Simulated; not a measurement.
**SnGeO2: properties of a relaxed candidate**

This session takes a relaxed cell of SnGeO2 and sets out to see whether it has a gap, which orbitals make up the states near it and how charge is shared, tighten the relaxation, test it by its phonons and get the carriers' masses.

Computed with an electronic-structure code (DFT PBE, scalar-relativistic, plane waves, PAW, unless a step's input says otherwise).

### 1 The system as given

It takes space group P4mm (No. 99, tetragonal). The conventional cell has a = 3.748 Å, b = 3.748 Å, c = 4.807 Å, α = 90.00°, β = 90.00°, γ = 90.00°. Sn (site symmetry 4mm) is surrounded by 4 O at 2.23 Å. Ge (site symmetry 4mm) is surrounded by 4 O at 2.12 Å. Around O (site symmetry 2mm) lie 2 Ge at 2.12 Å and 2 Sn at 2.23 Å.

Coordinates:

```
CELL_PARAMETERS angstrom
3.74830 0.00000 0.00000
0.00000 3.74830 0.00000
0.00000 0.00000 4.80733
ATOMIC_POSITIONS crystal
Sn 0.50000 0.50000 0.24054
Ge 0.00000 0.00000 0.78292
O 0.00000 0.50000 0.98827
O 0.50000 0.00000 0.98827
```

It is the end of an earlier relaxation with the same method, from a generated guess; it is a trial structure. At a tolerance of 0.02 Å it has space group P4mm (No. 99); it has 16.89 Å³/atom, an uncorrected energy of -1.14 eV/atom over the elements.

### 2 Electronic structure at the relaxed geometry

The input, input.yaml:

```yaml
crystal:
  lattice:
    - [3.7482966541, 0.0, 0.0]
    - [0.0, 3.7482966541, 0.0]
    - [0.0, 0.0, 4.8073268034]
  atoms:
    - { symbol: Sn, position: [0.5, 0.5, 0.240536392] }
    - { symbol: Ge, position: [0.0, 0.0, 0.7829188276] }
    - { symbol: O, position: [0.0, 0.5, 0.9882723902] }
    - { symbol: O, position: [0.5, 0.0, 0.9882723902] }
basis:
  ecutwfc: 420
kpoints:
  mp_grid: { grid: [8, 8, 6] }
  band_path:
    path:
      - [[0.0, 0.0, 0.0], [0.0, 0.5, 0.0], [0.5, 0.5, 0.0], [0.0, 0.0, 0.0], [0.0, 0.0, 0.5], [0.0, 0.5, 0.5], [0.5, 0.5, 0.5], [0.0, 0.0, 0.5]]
      - [[0.0, 0.5, 0.0], [0.0, 0.5, 0.5]]
      - [[0.5, 0.5, 0.0], [0.5, 0.5, 0.5]]
    npoints: 14
hamiltonian:
  xc: pbe
scf:
  occupations: { method: gaussian, width: 0.02 }
  n_extra_bands: 10
output:
  forces: true
  stress: true
  eigenvalues: true
  populations: true
  dos: { projected: true, de: 0.02, nscf_kmesh: { grid: [12, 12, 9] } }
  bader: true
  write_density: true
  write_potential: true
  elf: true
  volumetric_format: npy
```

Run with:

```console
$ dft run input.yaml --threads 1 --pin off --max-ram 2560MiB --backend cpu --events-out ev --progress --plain --runs-dir out
```

What it wrote:

```text
Warning: RAYON_NUM_THREADS=1 ignored (pool sized by the plan → 1); use --threads N
scf.n_extra_bands = 10 over 20 filled bands (N_el = 40.0): the run solves 30 bands
Engine: dft, x86_64-unknown-linux-gnu
Pseudopotentials: kind: paw
Pseudopotential: Sn, paw, valence charge 14, recommended cutoff 420 eV (normal), Sn.paw
Pseudopotential: Ge, paw, valence charge 14, recommended cutoff 420 eV (normal), Ge.paw
Pseudopotential: O, paw, valence charge 6, recommended cutoff 420 eV (normal), O.paw
Functional definition: PBE
  parameter kappa = 0.804
  parameter beta = 0.06672455060314922
  exchange = pbe_x(kappa = kappa, mu = beta*pi^2/3)
  correlation = pbe_c(beta = beta)
Crystal: 4 atoms, lattice volume = 67.542 Å³
Basis set: ecut = 420 eV, 1297 PW (Γ), exchange–correlation on 54×54×72 points (8 copies of the dense FFT grid, shifted against one another)
Bands: 30, of which v1, the nominal top of the filled ones, is band 20 counted from 1 (19 counted from 0)
Symmetry: 8 space group operations
Space group: P4mm (ITA 99), of the structure as read, at distance tolerance 4.1e-5 Å
k-points: 60 of 384 (time reversal used)
Non-local potential: Sn, projectors of the file, l = 0: 2, l = 1: 2, l = 2: 2, l = 3: 2
Non-local potential: Ge, projectors of the file, l = 0: 2, l = 1: 2, l = 2: 3, l = 3: 1
Non-local potential: O, projectors of the file, l = 0: 2, l = 1: 2, l = 2: 1
PAW form: soft (Blöchl's): semilocal exchange-correlation on the pseudo side does not see the compensation charge
PAW one-centre angular grid: Sn, 590 points (default); XC on 64 Gauss nodes
PAW one-centre angular grid: Ge, 590 points (default); XC on 64 Gauss nodes
PAW one-centre angular grid: O, 110 points (default); XC on 64 Gauss nodes
Initial density: superposition of atomic densities (neutral atoms: chi_scale 0, normalization atom), corrected by the library's trained network
Initial wavefunctions: pseudopotential atomic-orbital guess
Functional: x = pbe(κ = 0.804, μ = 0.2195149727645171), c = pbe(β = 0.06672455060314922)
SCF iter   1: F=—  HF=-11453.695302 eV  |F-HF|=—  |Δ(HF+E_count)|=         —  Δρ=2.22e-3  dr2=2.29e-3  ethr=1.77e-3  ⟨swp⟩=6.1  Hψ=8485  notcnv=0  defer=11
preconditioner: auto → Resta (q_TF=auto, 2.500 Å⁻¹)  ε∞=2.6  [insulator: Δε(μ)=0.991 eV  Ē_g=22.388 eV  σ=0.020 eV  W_gap=1.00  n_scr=18 (ndim 8)  ℏωp=28.6 eV  f_vac=0.029  D(μ)=0.00/eV (n_scr^D=0)  ε∞_Penn≈2.6]
SCF iter   2: F=—  HF=-11453.694583 eV  |F-HF|=—  |Δ(HF+E_count)|=   7.19e-4  Δρ=1.28e-3  dr2=8.72e-4  ethr=5.73e-6  ⟨swp⟩=2.0  Hψ=3892  notcnv=0  defer=187
SCF iter   3: F=—  HF=-11453.694733 eV  |F-HF|=—  |Δ(HF+E_count)|=   1.50e-4  Δρ=6.61e-4  dr2=2.20e-4  ethr=2.18e-6  ⟨swp⟩=2.0  Hψ=3222  notcnv=0  defer=187
SCF iter   4: F=—  HF=-11453.694808 eV  |F-HF|=—  |Δ(HF+E_count)|=   7.48e-5  Δρ=1.81e-4  dr2=1.18e-5  ethr=5.49e-7  ⟨swp⟩=2.0  Hψ=2350  notcnv=0  defer=187
SCF iter   5: F=—  HF=-11453.694814 eV  |F-HF|=—  |Δ(HF+E_count)|=   6.04e-6  Δρ=9.01e-5  dr2=4.53e-6  ethr=2.95e-8  ⟨swp⟩=2.0  Hψ=2756  notcnv=0  defer=187
SCF iter   6: F=—  HF=-11453.694815 eV  |F-HF|=—  |Δ(HF+E_count)|=   6.16e-7  Δρ=2.19e-5  dr2=2.77e-7  ethr=1.13e-8  ⟨swp⟩=2.0  Hψ=2510  notcnv=0  defer=187
SCF iter   7: F=-11453.694814 eV  HF=-11453.694815 eV  |F-HF|=5.93e-10  |Δ(HF+E_count)|=   2.90e-8  Δρ=7.66e-6  dr2=3.29e-8  ethr=2.50e-10  ⟨swp⟩=12.4  Hψ=12810  notcnv=0
SCF 1 converged in 7 iterations: F = -11453.694814 eV  dr2 = 3.29e-8
NSCF: frozen V_eff on 129 k-points
NSCF: frozen V_eff on 140 k-points
SCF converged after 7 iterations
Free energy (F): -11453.694814 eV
Harris-Foulkes:  -11453.694815 eV  (|F-HF|=5.93e-10)
Internal energy: -11453.694814 eV  (E = F + TS)
E sigma→0 (E₀):  -11453.694814 eV
Fermi energy:    8.748796 eV
--- Per-component energies (eV) ---
  E_band       = -268.365798
  E_kinetic    = 645.532396
  E_local      = -4273.223699  (includes V_loc(G=0)·N_el)
  E_nonlocal   = 479.282672
  E_hartree    = 1979.872305
  E_xc         = -604.928404
  E_vxc        = -347.681784  (∫ρ·V_xc dr)
  E_paw        = -6468.342078  (= ΣΔE_a)
  E_vpaw       = -732.034102  (= ΣTr[D̂ρ^β])
  E_aug_tail   = 0.004979  (compensation charges beyond the density's cutoff)
  E_ewald      = -3211.892985
  E_smearing   = -0.000000  (= −TS)
  E_closure    = 0.000000  (closes the sum)
  Σ components = -11453.694814   (vs F -11453.694814, Δ=0.00e0)
--- Forces (eV/Å), atoms counted from 1 ---
  atom   1  Sn    -0.00000000     0.00000000    -0.00395484
  atom   2  Ge     0.00000000     0.00000000    -0.00390380
  atom   3  O     -0.00000000     0.00000000     0.00390919
  atom   4  O      0.00000000     0.00000000     0.00390919
  max |Σ_I F_I| component: 4.03e-5 eV/Å
--- Stress (GPa, compression-positive) ---
        0.003545       0.000000       0.000000
        0.000000       0.003545       0.000000
        0.000000       0.000000       0.043714
  P = ⅓ Tr σ = 0.0169 GPa (0.169 kbar)
--- Band table (eV; the first three rows and the last of 60) ---
  k-point 0: bands = ["-16.2703", "-16.2005", "-16.1864", "-16.1864", "-16.1713", "-13.0010", "-12.7228", "-12.7029", "-12.7029", "-12.6782", "-11.5487", "-8.9173", "0.7008", "2.2012", "2.2897", "2.2897", "5.3433", "5.6757", "5.6757", "8.0467", "10.7292", "12.8302", "13.7462", "13.7462", "14.2081", "14.2081", "16.1152", "16.7351", "19.3366", "21.2421"]
  k-point 1: bands = ["-16.2702", "-16.2005", "-16.1864", "-16.1864", "-16.1712", "-13.0007", "-12.7229", "-12.7033", "-12.7033", "-12.6780", "-11.5411", "-8.9176", "0.2166", "2.3099", "2.3099", "2.9321", "5.3255", "5.6722", "5.6722", "7.9157", "10.3732", "12.8872", "12.8925", "12.8925", "15.1991", "15.1991", "16.0313", "16.9605", "20.3010", "21.3126"]
  k-point 2: bands = ["-16.2700", "-16.2005", "-16.1865", "-16.1865", "-16.1710", "-13.0002", "-12.7229", "-12.7040", "-12.7040", "-12.6777", "-11.5255", "-8.9184", "-0.3411", "2.3512", "2.3512", "4.1636", "5.2900", "5.6659", "5.6659", "7.3730", "9.9542", "12.1843", "12.1843", "12.6576", "16.2016", "16.2016", "16.4566", "17.4945", "21.4751", "21.8018"]
  k-point 59: bands = ["-16.2131", "-16.2131", "-16.2089", "-16.2087", "-16.1590", "-12.9177", "-12.9177", "-12.7638", "-12.7191", "-12.6333", "-9.8553", "-9.8553", "-1.2319", "-0.0330", "3.2837", "3.2837", "5.8059", "6.1834", "6.2807", "6.5267", "11.5532", "11.5532", "12.7248", "12.7248", "14.0256", "15.0058", "18.0234", "19.2180", "21.3672", "21.9750"]
--- Löwdin populations: 4 sites ---
  site symbol       q [e]
     0     Sn     13.1478
     1     Ge     13.3262
     2      O      6.7008
     3      O      6.7008
  spilling = 0.003107 (of n_electrons = 40.000000)
--- Bader charges: 4 sites ---
  site symbol  charge [e]  shift [e]
     0     Sn      1.2943     0.0026
     1     Ge      1.1951     0.0022
     2      O     -1.2447     0.0024
     3      O     -1.2447     0.0024
  estimated error of the sums over rays = 4.5e-4 e
```

Wall time 41 s (1 thread of Intel Xeon 6975P-C (Granite Rapids), shared host); peak memory 0.5 GiB.

By site:

| atom | Löwdin electrons | Bader charge (e) | Bader volume (Å³) |
| --- | --- | --- | --- |
| Sn1 | 13.15 | +1.29 | 23.1 |
| Ge2 | 13.33 | +1.20 | 18.4 |
| O3 | 6.70 | -1.24 | 13.0 |
| O4 | 6.70 | -1.24 | 13.0 |

bands.tsv at the labelled points (eV, zero at the valence-band top; the bands nearest the gap):

```
point  band 17  band 18  band 19  band 20  band 21  band 22  band 23  band 24
    Γ    -2.91    -2.58    -2.58    -0.21     2.48     4.58     5.49     5.49
    X    -4.40    -4.12    -2.08    -1.99     2.91     4.15     5.62     6.16
    M    -1.98    -1.83    -1.73    -1.23     0.99     0.99     4.83     5.33
    Γ    -2.91    -2.58    -2.58    -0.21     2.48     4.58     5.49     5.49
    Z    -2.98    -2.59    -2.59    -1.46     1.60     3.68     3.68     4.21
    R    -4.74    -4.08    -1.22    -1.09     2.73     3.64     5.77     6.19
    A    -2.45    -2.07    -1.97    -1.73     3.30     3.30     4.47     4.47
    Z    -2.98    -2.59    -2.59    -1.46     1.60     3.68     3.68     4.21
    X    -4.40    -4.12    -2.08    -1.99     2.91     4.15     5.62     6.16
    R    -4.74    -4.08    -1.22    -1.09     2.73     3.64     5.77     6.19
    M    -1.98    -1.83    -1.73    -1.23     0.99     0.99     4.83     5.33
    A    -2.45    -2.07    -1.97    -1.73     3.30     3.30     4.47     4.47
```

Highest filled and lowest empty level along the path:

```
distance (1/Å)  highest filled (eV)  lowest empty (eV)
          0.00                -0.21               2.48
          0.24                -0.04               2.79
          0.48                -0.35               2.90
          0.72                -1.46               2.91
          0.96                -1.96               2.86
          1.20                -1.75               2.33
          1.44                -1.48               1.46
          1.68                -1.23               0.99
          2.01                -1.03               1.75
          2.35                -0.18               3.23
          2.69                -0.10               2.66
          2.95                -0.23               2.39
          3.14                -0.44               1.97
          3.33                -0.99               1.67
          3.52                -1.46               1.60
          3.75                -1.41               1.98
          3.99                -1.22               2.08
          4.23                -1.10               2.56
          4.47                -1.12               2.76
          4.71                -1.37               3.00
          4.95                -1.81               3.29
          5.19                -1.73               3.30
          5.53                -1.61               3.10
          5.87                -1.34               2.11
          6.21                -1.43               1.82
          6.42                -1.98               2.91
          6.61                -1.72               2.86
          6.80                -1.33               2.78
          6.98                -1.10               2.73
          7.12                -1.28               1.07
          7.31                -1.58               1.62
          7.50                -1.73               2.54
          7.68                -1.73               3.30
```

Counts of states by energy window (eV from the valence-band top), total and by projection:

| from | to | total | Sn 5s | Sn 5p | Ge 4s | Ge 4p | O 2p |
| --- | --- | --- | --- | --- | --- | --- | --- |
| -8 | -7 | 0.95 | 0.29 | 0.02 | 0.15 | 0.01 | 0.45 |
| -7 | -6 | 1.18 | 0.31 | 0.06 | 0.07 | 0.10 | 0.55 |
| -6 | -5 | 2.29 | 0.09 | 0.23 | 0.10 | 0.29 | 1.53 |
| -5 | -4 | 2.11 | 0.05 | 0.17 | 0.04 | 0.24 | 1.56 |
| -4 | -3 | 2.09 | 0.02 | 0.17 | 0.02 | 0.13 | 1.69 |
| -3 | -2 | 2.57 | 0.08 | 0.18 | 0.13 | 0.24 | 1.89 |
| -2 | -1 | 2.14 | 0.34 | 0.31 | 0.22 | 0.26 | 0.98 |
| -1 | 0 | 0.81 | 0.13 | 0.09 | 0.15 | 0.07 | 0.35 |
| 0 | 1 | 0.01 | 0.00 | 0.00 | 0.00 | 0.00 | 0.00 |
| 1 | 2 | 0.25 | 0.02 | 0.09 | 0.01 | 0.08 | 0.02 |
| 2 | 3 | 2.07 | 0.07 | 0.69 | 0.14 | 0.59 | 0.33 |
| 3 | 4 | 1.66 | 0.13 | 0.53 | 0.05 | 0.50 | 0.29 |
| 4 | 5 | 1.72 | 0.06 | 0.42 | 0.05 | 0.74 | 0.26 |
| 5 | 6 | 2.20 | 0.04 | 0.89 | 0.03 | 0.66 | 0.29 |

Below -8 eV lie 26 or so more states.

Density in a lattice plane of the grid's cell (edges 3.75 and 4.81 Å, at 0.000 of the third edge), which holds Ge and O.

Ten even steps from '0' (0.00 e/Å³) to '9' (52.25 e/Å³):
```
000000001110000000
000000000000000000
320000000000000002
961000000000000016
741000000000000014
210000000000000001
000000000000000000
000000000000000000
000000000000000000
000000000000000000
000000000000000000
000000000000000000
000000000000000000
000000000000000000
000000000000000000
000000000000000000
000000000000000000
000000000000000000
000000000100000000
000000001110000000
```
Columns run along the first of these edges and rows up along the second, over one cell in 18 and 20 even steps from the bottom left corner. Atoms in the plane (fractional): Ge at (0.00, 0.78), O at (0.50, 0.99).

ELF in the same plane.

Values, 12 rows by 10 columns:
```
0.18 0.25 0.27 0.68 0.80 0.69 0.80 0.68 0.27 0.25
0.03 0.08 0.28 0.38 0.69 0.77 0.69 0.38 0.28 0.08
0.15 0.09 0.37 0.26 0.24 0.31 0.24 0.26 0.37 0.09
0.30 0.43 0.54 0.39 0.11 0.05 0.11 0.39 0.54 0.43
0.71 0.73 0.73 0.42 0.08 0.03 0.08 0.42 0.73 0.73
0.87 0.82 0.56 0.18 0.06 0.04 0.06 0.18 0.56 0.82
0.50 0.36 0.15 0.06 0.05 0.05 0.05 0.06 0.15 0.36
0.06 0.05 0.04 0.04 0.06 0.07 0.06 0.04 0.04 0.05
0.01 0.01 0.03 0.08 0.16 0.20 0.16 0.08 0.03 0.01
0.01 0.03 0.10 0.34 0.59 0.68 0.59 0.34 0.10 0.03
0.07 0.08 0.24 0.64 0.79 0.77 0.79 0.64 0.24 0.08
0.16 0.17 0.33 0.74 0.68 0.31 0.68 0.74 0.33 0.17
```
Columns run along the first of these edges and rows up along the second, over one cell in 10 and 12 even steps from the bottom left corner. Atoms in the plane (fractional): Ge at (0.00, 0.78), O at (0.50, 0.99).

Both are smooth fields of the valence electrons: close to the nuclei they are not physical.

The highest ELF values outside the cores: 0.89 beside Ge, off the lines to its neighbours, 1.3 Å from Ge; 0.84 in the shell around O, 0.6 Å from O; 0.79 beside Sn, off the lines to its neighbours, 1.5 Å from Sn.

### 3 The same system, input altered

The input, input.yaml:

```yaml
crystal:
  lattice:
    - [3.7482966541, 0.0, 0.0]
    - [0.0, 3.7482966541, 0.0]
    - [0.0, 0.0, 4.8073268034]
  atoms:
    - { symbol: Sn, position: [0.5, 0.5, 0.240536392] }
    - { symbol: Ge, position: [0.0, 0.0, 0.7829188276] }
    - { symbol: O, position: [0.0, 0.5, 0.9882723902] }
    - { symbol: O, position: [0.5, 0.0, 0.9882723902] }
basis:
  ecutwfc: 420
kpoints:
  mp_grid: { grid: [8, 8, 6] }
hamiltonian:
  xc: pbe
  pseudopotentials: { kind: nc }
scf:
  occupations: { method: gaussian, width: 0.02 }
  max_iter: 60
output:
  forces: true
  eigenvalues: true
  stress: true
magnetization:
  spin_polarized: true
  spin_orbit: true
```

Run with:

```console
$ dft run input.yaml --threads 1 --pin off --max-ram 2560MiB --backend cpu --events-out ev --progress --plain --runs-dir out
```

What it wrote:

```text
Error: 2 input errors — fix all and re-run
  1. inconsistent input (magnetization.spin_orbit, magnetization.noncollinear): true requires noncollinear: true — spin–orbit coupling acts on 2-spinor wavefunctions; set both flags
  2. inconsistent input (magnetization.spin_orbit, hamiltonian.pseudopotentials.kind): true requires a fully-relativistic hamiltonian.pseudopotentials.kind (nc_fr or paw_fr), or kind: all_electron without datasets and paw, which then solves Dirac's equation on LAPW. paw_fr resolves this project's PAW files (source: dft) by j as it reads them
```

Wall time 0.02 s (1 thread of Intel Xeon 6975P-C (Granite Rapids), shared host); peak memory 0.04 GiB.

### 4 Diagnosis

Nothing was computed: the input was turned down at the start. It says: «2 input errors — fix all and re-run 1. inconsistent input (magnetization.spin_orbit, magnetization.noncollinear): true requires noncollinear: true — spin–orbit coupling acts on 2-spinor wavefunctions; set both flags»

In the input, magnetization.spin_orbit is true. Spin-orbit coupling was asked of a set-up that can't carry it.

Fix: delete magnetization.spin_orbit (the default then holds).

### 5 A stricter relaxation, on the response runs' mesh and smearing

The input, input.yaml:

```yaml
crystal:
  lattice:
    - [3.7482966541, 0.0, 0.0]
    - [0.0, 3.7482966541, 0.0]
    - [0.0, 0.0, 4.8073268034]
  atoms:
    - { symbol: Sn, position: [0.5, 0.5, 0.240536392] }
    - { symbol: Ge, position: [0.0, 0.0, 0.7829188276] }
    - { symbol: O, position: [0.0, 0.5, 0.9882723902] }
    - { symbol: O, position: [0.5, 0.0, 0.9882723902] }
basis:
  ecutwfc: 420
kpoints:
  mp_grid: { grid: [8, 8, 6] }
hamiltonian:
  xc: pbe
scf:
  occupations: { method: fixed }
output:
  forces: true
  stress: true
  eigenvalues: true
relax:
  adjacent_minimum: "off"
  f_tol: 0.001
  max_steps: 60
  cell: { stress_tol: 0.01 }
```

Run with:

```console
$ dft run input.yaml --threads 1 --pin off --max-ram 2560MiB --backend cpu --events-out ev --progress --plain --runs-dir out
```

What it wrote, shortened:

```text
Warning: RAYON_NUM_THREADS=1 ignored (pool sized by the plan → 1); use --threads N
[...]
[... 5 set-up lines as earlier in the session ...]
[...]
Crystal: 4 atoms, lattice volume = 67.542 Å³
[...]
  cell:  # Å, volume = 67.6516 Å³
    - [3.748026849651681, 0.0, 1.1344810061224434e-32]
    - [0.0, 3.748026849651681, 0.0]
    - [1.455013157167021e-32, 0.0, 4.815843944036332]
  atoms:
    - { symbol: Sn, position: [0.49999999999999994, 0.49999999999999994, 0.2401181166430363] }
    - { symbol: Ge, position: [-2.453465222500425e-33, 0.0, 0.7831695149351869] }
    - { symbol: O, position: [-4.765631400773076e-33, 0.49999999999999994, 0.9883561842108887] }
    - { symbol: O, position: [0.49999999999999994, 0.0, 0.9883561842108887] }
```

Run time: 25 s. Hardware: 1 thread of Intel Xeon 6975P-C (Granite Rapids), shared host; peak memory 0.47 GiB.

Step by step:

```csv
step,energy from step 1 (eV/cell),largest force component (eV/Å),pressure (GPa),volume (Å³)
1,0.0000,0.0039,0.02,67.54
2,0.0002,0.0062,0.01,67.63
3,0.0003,0.0048,0.00,67.65
4,0.0003,0.0004,0.00,67.65
5,0.0000,0.0004,0.01,67.65
```

Step 1 is the start. Step 5 repeats the geometry before it on a plane-wave basis chosen anew for that cell, so its energy need not be comparable with the rows above.

|  | before | after | change |
| --- | --- | --- | --- |
| a (Å) | 3.748 | 3.748 | 0.0 % |
| b (Å) | 3.748 | 3.748 | 0.0 % |
| c (Å) | 4.807 | 4.816 | +0.2 % |
| volume (Å³/atom) | 16.89 | 16.91 | +0.2 % |
| shortest distance (Å) | 2.118 | 2.119 | 0.0 % |
| space group (0.01 Å) | P4mm | P4mm | same |

Forces and stress were held to the start's 8 operations: a distortion of lower symmetry was not tested.

[end of part 1 of 3]
